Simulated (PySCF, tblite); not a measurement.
**C7H13BSe: geometry, infrared bands and NMR shifts**

Wanted: the infrared bands and NMR shifts of C7H13BSe (`BC(=C)C(=C)C[Se]CC`), by calculation.

Programs: tblite 0.8.0 and PySCF 2.14.0, with density-fitted response routines of our own. Each step states its level of theory. These are calculated values for one molecule in the gas phase, unless marked as measured. Atoms count from 0, in the outputs and in this text.

### 1 The starting structure

22 atoms, charge 0, multiplicity 1; geometry from: force field or distance geometry start.

Bonds of the start (Å): B0–C1 1.56, C1–C2 1.34, C1–C3 1.49, C3–C4 1.33, C3–C5 1.51, C5–Se6 1.96, Se6–C7 1.96, C7–C8 1.52, B0–H9 1.19, B0–H10 1.19, C2–H11 1.09, C2–H12 1.07, C4–H13 1.09, C4–H14 1.09, C5–H15 1.11, C5–H16 1.12, C7–H17 1.11, C7–H18 1.11, C8–H19 1.12, C8–H20 1.10, C8–H21 1.11.

### 2 Geometry optimisation with GFN2-xTB

Job settings and geometry (Å):

```
{"job": {"kind": "relax", "xc": "GFN2-xTB", "basis": "xTB"}, "charge": 0, "multiplicity": 1}
B     -3.856700     0.341600    -0.027500
C     -2.314200     0.591300     0.056500
C     -1.858600     1.648900     0.746600
C     -1.354800    -0.361000    -0.572900
C     -1.621300    -0.916900    -1.750500
C     -0.052800    -0.701700     0.108700
Se     1.400500     0.351300    -0.677200
C      2.725700    -0.419700     0.542000
C      4.099600     0.153500     0.250300
H     -4.627600     1.098500     0.480200
H     -4.296000    -0.624400    -0.555100
H     -2.558000     2.342600     1.217300
H     -0.815900     1.868300     0.839400
H     -0.915900    -1.598600    -2.226800
H     -2.528100    -0.666900    -2.299500
H      0.177000    -1.781500     0.005500
H     -0.108800    -0.488900     1.203600
H      2.433500    -0.202600     1.586900
H      2.746400    -1.522900     0.405300
H      4.086000     1.259300     0.399900
H      4.837100    -0.280600     0.946100
H      4.392700    -0.070100    -0.794000
```

Command:

```console
$ OMP_NUM_THREADS=1 python probes_run.py task.json out
```

This one command runs all jobs of the session in turn.

Standard output:

```text
step      E/eV     max force
  0    -705.79936    1.106
  1    -705.86434    0.593
  2    -705.89390    0.423
  3    -705.90263    0.305
  4    -705.90907    0.201
  5    -705.91420    0.143
  6    -705.91743    0.129
  7    -705.91986    0.104
  8    -705.92156    0.101
  9    -705.92289    0.087
 10    -705.92415    0.101
 11    -705.92555    0.101
 12    -705.92699    0.082
 13    -705.92829    0.073
 14    -705.92947    0.067
 15    -705.93069    0.094
 16    -705.93187    0.087
 17    -705.93277    0.070
 18    -705.93333    0.045
 19    -705.93367    0.044
 20    -705.93392    0.040
 21    -705.93411    0.039
 22    -705.93426    0.033
 23    -705.93441    0.040
 24    -705.93458    0.044
 25    -705.93478    0.039
 26    -705.93503    0.052
 27    -705.93535    0.056
 28    -705.93577    0.078
 29    -705.93624    0.079
 30    -705.93661    0.044
 31    -705.93685    0.034
 32    -705.93702    0.029
 33    -705.93719    0.040
 34    -705.93737    0.030
 35    -705.93754    0.032
 36    -705.93772    0.035
 37    -705.93793    0.058
 38    -705.93815    0.057
 39    -705.93833    0.032
 40    -705.93847    0.032
 41    -705.93860    0.030
 42    -705.93875    0.042
 43    -705.93888    0.033
 44    -705.93897    0.020
 45    -705.93904    0.020
 46    -705.93911    0.027
 47    -705.93919    0.030
 48    -705.93928    0.022
 49    -705.93938    0.021
 50    -705.93946    0.018
 51    -705.93952    0.017
 52    -705.93956    0.013
 53    -705.93958    0.012
 54    -705.93961    0.014
 55    -705.93965    0.015
 56    -705.93968    0.018
 57    -705.93972    0.015
 58    -705.93976    0.012
 59    -705.93980    0.015
 60    -705.93983    0.015
 61    -705.93987    0.014
 62    -705.93990    0.016
 63    -705.93994    0.017
 64    -705.93999    0.017
 65    -705.94003    0.017
 66    -705.94007    0.016
 67    -705.94011    0.017
 68    -705.94017    0.022
 69    -705.94021    0.017
 70    -705.94024    0.012
 71    -705.94026    0.011
 72    -705.94029    0.013
 73    -705.94032    0.015
 74    -705.94036    0.013
 75    -705.94038    0.013
 76    -705.94041    0.012
 77    -705.94044    0.017
 78    -705.94047    0.015
 79    -705.94050    0.010
```

The steps of the relaxation: (not every step is listed)

| step | energy from step 0 (eV) | largest force (eV/Å) |
| --- | --- | --- |
| 0 | 0.0000 | 1.1059 |
| 1 | -0.0650 | 0.5926 |
| 2 | -0.0945 | 0.4227 |
| 3 | -0.1033 | 0.3045 |
| 4 | -0.1097 | 0.2014 |
| 5 | -0.1148 | 0.1431 |
| 6 | -0.1181 | 0.1288 |
| 7 | -0.1205 | 0.1036 |
| 8 | -0.1222 | 0.1011 |
| 14 | -0.1301 | 0.0672 |
| 20 | -0.1346 | 0.0396 |
| 26 | -0.1357 | 0.0515 |
| 32 | -0.1377 | 0.0294 |
| 38 | -0.1388 | 0.0566 |
| 44 | -0.1396 | 0.0201 |
| 50 | -0.1401 | 0.0178 |
| 56 | -0.1403 | 0.0177 |
| 62 | -0.1405 | 0.0161 |
| 68 | -0.1408 | 0.0223 |
| 74 | -0.1410 | 0.0132 |
| 75 | -0.1410 | 0.0130 |
| 76 | -0.1411 | 0.0121 |
| 77 | -0.1411 | 0.0171 |
| 78 | -0.1411 | 0.0152 |
| 79 | -0.1411 | 0.0097 |

Distances of close pairs at the start and the end, largest changes first:

```csv
bond,before (Å),after (Å),change (Å)
C5–Se6,1.959,1.994,+0.035
C8–H19,1.116,1.089,-0.027
C5–H16,1.117,1.092,-0.025
B0–H9,1.194,1.169,-0.025
Se6–C7,1.959,1.979,+0.020
C7–H18,1.112,1.092,-0.020
C8–H21,1.107,1.088,-0.019
C5–H15,1.109,1.092,-0.017
```

The final coordinates are the input of the step that follows.

### 3 Harmonic vibrations with GFN2-xTB

Job settings and geometry (Å):

```
{"job": {"kind": "ir", "xc": "GFN2-xTB", "basis": "xTB"}, "charge": 0, "multiplicity": 1}
B     -3.867848     0.325901     0.003508
C     -2.337101     0.575566     0.036628
C     -1.838838     1.640936     0.685028
C     -1.401768    -0.377816    -0.600281
C     -1.682217    -0.946736    -1.770369
C     -0.117052    -0.683500     0.098619
Se     1.380701     0.482189    -0.514022
C      2.768293    -0.405581     0.582679
C      4.142367     0.162639     0.289439
H     -4.589183     1.149859     0.411861
H     -4.300790    -0.689144    -0.380441
H     -2.487806     2.365020     1.148495
H     -0.779017     1.842037     0.757422
H     -0.992946    -1.622297    -2.249439
H     -2.597499    -0.737241    -2.295211
H      0.211137    -1.701368    -0.119909
H     -0.197662    -0.540044     1.177785
H      2.492540    -0.259647     1.629651
H      2.723827    -1.470584     0.345379
H      4.175384     1.227074     0.515579
H      4.891821    -0.346218     0.893525
H      4.393247     0.028339    -0.761191
```

Standard output:

```text
mode    cm-1     km/mol
  1      16.4      1.08
  2      43.1      0.59
  3      44.6      0.29
  4      75.4      1.34
  5      88.2      0.75
  6     136.6      0.97
  7     157.9      0.21
  8     217.5      0.08
  9     245.7      0.61
 10     262.0      0.37
 11     272.8      1.30
 12     344.0      0.24
 13     424.6      1.12
 14     455.2      6.09
 15     507.6      6.61
 16     542.6     14.06
 17     587.8      0.35
 18     704.4      4.07
 19     739.3      5.89
 20     743.8      1.83
 21     771.7      7.04
 22     827.5    139.83
 23     841.4      5.70
 24     861.8     17.77
 25     891.8     20.76
 26     923.0     24.59
 27     935.6      8.70
 28     962.3      3.60
 29     988.8      0.25
 30    1006.8      3.34
 31    1074.4      1.66
 32    1078.8      2.01
 33    1141.3     12.03
 34    1172.3     28.40
 35    1205.8     47.01
 36    1218.9      0.35
 37    1228.5     50.15
 38    1308.4     47.47
 39    1397.8      5.99
 40    1404.3      3.97
 41    1406.1      5.62
 42    1428.7      6.65
 43    1444.3      3.12
 44    1485.8      4.91
 45    1492.3      2.37
 46    1607.8     39.28
 47    1670.4      4.65
 48    2646.2    122.30
 49    2679.7    117.42
 50    2942.7     20.06
 51    2950.3      2.72
 52    2951.8     24.27
 53    2953.3     30.06
 54    3017.2     42.70
 55    3024.3     27.30
 56    3030.4     11.63
 57    3060.3     18.70
 58    3102.1     17.44
 59    3114.6     34.00
 60    3137.5     31.53
```

Which atoms move in the most intense modes:

| cm⁻¹ | km/mol | atoms |
| --- | --- | --- |
| 828 | 139.8 | H10 33 %, H9 30 %, B0 26 % |
| 1206 | 47.0 | H10 30 %, H9 28 %, B0 18 % |
| 1228 | 50.1 | H18 34 %, H17 31 %, C7 18 % |
| 1308 | 47.5 | C3 36 %, C1 34 % |
| 1608 | 39.3 | C1 47 %, C2 43 % |
| 2646 | 122.3 | H9 56 %, H10 40 % |
| 2680 | 117.4 | H10 53 %, H9 36 %, B0 11 % |
| 3017 | 42.7 | H20 90 % |

### 4 NMR shieldings: PBE0/pcSseg-1

Settings changed since step 3:

```diff
@@ -1,2 +1,2 @@
-{"job": {"kind": "ir", "xc": "GFN2-xTB", "basis": "xTB"}, "charge": 0, "multiplicity": 1}
+{"job": {"kind": "nmr", "xc": "PBE0", "basis": "pcSseg-1"}, "charge": 0, "multiplicity": 1}
 B     -3.867848     0.325901     0.003508
```

Level: GIAO PBE0/pcSseg-1 NMR shielding, non-relativistic, gas phase.

Standard output:

```text
coarse grid: 80912 points
cycle   1  E = -2699.8929461414  dE = -2.244e-01  |g| = 7.525e-01  |ddm| = 4.288e+00
cycle   2  E = -2699.8945451848  dE = -1.599e-03  |g| = 5.480e-01  |ddm| = 8.087e-01
cycle   3  E = -2699.9376842394  dE = -4.314e-02  |g| = 1.756e-01  |ddm| = 5.787e-01
cycle   4  E = -2699.9445857975  dE = -6.902e-03  |g| = 6.814e-02  |ddm| = 2.243e-01
cycle   5  E = -2699.9458000924  dE = -1.214e-03  |g| = 1.214e-02  |ddm| = 6.497e-02
cycle   6  E = -2699.9458421452  dE = -4.205e-05  |g| = 3.063e-03  |ddm| = 1.746e-02
cycle   7  E = -2699.9458444179  dE = -2.273e-06  |g| = 1.219e-03  |ddm| = 4.804e-03
final grid: 172576 points
cycle   8  E = -2699.9458874230  dE =  2.946e-07  |g| = 1.715e-03  |ddm| = 3.665e-03
cycle   9  E = -2699.9458864756  dE =  9.475e-07  |g| = 2.579e-03  |ddm| = 3.921e-03
cycle  10  E = -2699.9458881229  dE = -1.647e-06  |g| = 2.803e-04  |ddm| = 2.436e-03
cycle  11  E = -2699.9458881430  dE = -2.014e-08  |g| = 2.981e-05  |ddm| = 2.757e-04
cycle  12  E = -2699.9458881433  dE = -2.374e-10  |g| = 6.704e-06  |ddm| = 3.379e-05
converged SCF energy = -2699.9458881433

GIAO shielding tensors (ppm)
atom      isotropic    diamagn.    paramagn.     s11        s22        s33       span
  0 B       24.011     190.637    -166.626    -29.280    -16.178    117.491    146.771
  1 C       19.021     252.946    -233.926    -87.309    -20.504    164.876    252.185
  2 C       28.254     258.327    -230.072    -79.131     11.547    152.347    231.478
  3 C       30.287     259.053    -228.765    -88.390     28.060    151.192    239.582
  4 C       58.808     252.388    -193.580    -46.227     69.617    153.034    199.261
  5 C      143.129     251.940    -108.811    117.809    140.016    171.561     53.753
  6 Se    1471.492    3002.512   -1531.020    966.032   1325.097   2123.347   1157.315
  7 C      152.698     251.569     -98.871    123.338    161.976    172.779     49.441
  8 C      172.272     244.288     -72.016    161.196    166.411    189.209     28.013
  9 H       24.809      28.421      -3.612     19.015     27.242     28.171      9.156
 10 H       24.503      29.546      -5.043     17.778     26.937     28.795     11.017
 11 H       24.914      29.949      -5.035     23.206     24.516     27.021      3.815
 12 H       23.802      33.913     -10.111     20.607     20.694     30.105      9.498
 13 H       25.859      32.739      -6.881     21.830     24.429     31.317      9.487
 14 H       26.094      31.664      -5.570     22.806     25.593     29.883      7.078
 15 H       27.937      34.851      -6.914     22.644     27.001     34.168     11.524
 16 H       28.434      34.568      -6.134     24.214     27.293     33.795      9.581
 17 H       28.787      33.121      -4.334     22.652     28.390     35.318     12.665
 18 H       29.038      33.141      -4.104     23.150     28.675     35.288     12.139
 19 H       30.389      28.593       1.796     25.288     29.081     36.799     11.511
 20 H       30.148      25.347       4.801     25.170     26.884     38.390     13.221
 21 H       30.318      28.514       1.804     25.384     29.059     36.512     11.127
```

Wall time 2.1 min (1 thread of Arm Neoverse N1, shared host); peak memory 1.1 GiB.

Shifts follow as δ = σ(reference) − σ, with reference shieldings (ppm) from runs at the same level and on the same kind of geometry: 1H TMS 31.72, 13C TMS 186.9, 11B BF3·OEt2 100.1, 77Se Me2Se 1758. The references are single molecules in the gas phase. Atoms listed in one row are averaged.

```
        atoms                                  environment  σ (ppm)  δ (ppm)
           C1              fully substituted alkene carbon     19.0    167.9
           C2                         terminal =CH2 carbon     28.3    158.7
           C3              fully substituted alkene carbon     30.3    156.6
           C4                         terminal =CH2 carbon     58.8    128.1
           C5                 allylic sp3 CH2 bonded to Se    143.1     43.8
           C7                         sp3 CH2 bonded to Se    152.7     34.2
           C8                                methyl carbon    172.3     14.7
          H12           hydrogen on a terminal =CH2 carbon    23.80     7.91
      H9, H10              hydrogen on a boron bonded to C    24.66     7.06
          H11           hydrogen on a terminal =CH2 carbon    24.91     6.80
          H13           hydrogen on a terminal =CH2 carbon    25.86     5.86
          H14           hydrogen on a terminal =CH2 carbon    26.09     5.62
     H15, H16  hydrogen on an allylic sp3 CH2 bonded to Se    28.19     3.53
     H17, H18          hydrogen on an sp3 CH2 bonded to Se    28.91     2.80
H19, H20, H21                  hydrogen on a methyl carbon    30.29     1.43
           B0                       boron bonded to C, 2 H     24.0     76.1
          Se6                       selenium bonded to 2 C     1471      287
```

Charges from the same density, by scheme (e):

| atoms | Mulliken | IAO | Hirshfeld | ESP fit |
| --- | --- | --- | --- | --- |
| B0 | 0.25 | 0.01 | 0.13 | 0.27 |
| C1 | -0.41 | -0.13 | -0.07 | -0.21 |
| C2 | -0.05 | -0.23 | -0.05 | -0.15 |
| C3 | -0.26 | 0.02 | 0.00 | 0.61 |
| C4 | -0.03 | -0.31 | -0.10 | -0.66 |
| C5 | -0.21 | -0.36 | -0.08 | -0.93 |
| Se6 | -0.11 | 0.09 | 0.04 | -0.08 |
| C7 | -0.34 | -0.35 | -0.08 | -0.07 |
| C8 | -0.26 | -0.42 | -0.12 | -0.36 |

Mayer bond orders: B0–C1 1.02, C1–C2 1.87, C1–C3 1.02, C3–C4 1.94, C3–C5 1.04, C5–Se6 0.99, Se6–C7 1.00, C7–C8 1.05.

### 5 What came out

| quantity | value |
| --- | --- |
| strongest single infrared mode (GFN2-xTB) | 828 cm⁻¹, 140 km/mol |
| zero-point energy (GFN2-xTB) | 110.1 kcal/mol |
| 13C shifts against TMS (PBE0/pcSseg-1) | 167.9, 158.7, 156.6, 128.1, 43.8, 34.2, 14.7 ppm |
| 1H shifts against TMS (PBE0/pcSseg-1, means over atoms taken as alike) | 7.91, 7.06, 6.80, 5.86, 5.62, 3.53, 2.80, 1.43 ppm |
| 11B shifts against BF3·OEt2 (PBE0/pcSseg-1) | 76.1 ppm |
| 77Se shifts against Me2Se (PBE0/pcSseg-1) | 287 ppm |

What this shows: The optimisation took 79 steps and gained 0.141 eV; among the close pairs (by a distance rule), C5–Se6 changed most, from 1.959 to 1.994 Å. All 60 modes are real, so the xTB geometry is a minimum. The strongest single mode, at 828 cm⁻¹, is spread over several atoms, H10, H9, B0 among them. GFN2-xTB is a fitted tight-binding method: band positions and strengths are rough. Its intensities can rank the bands wrongly. At PBE0/pcSseg-1: The widest tensor belongs to Se6: span 1157 ppm, with a paramagnetic part of -1531 ppm. Spin-orbit coupling is left out, which matters for shieldings and couplings at and beside the heavy atoms.
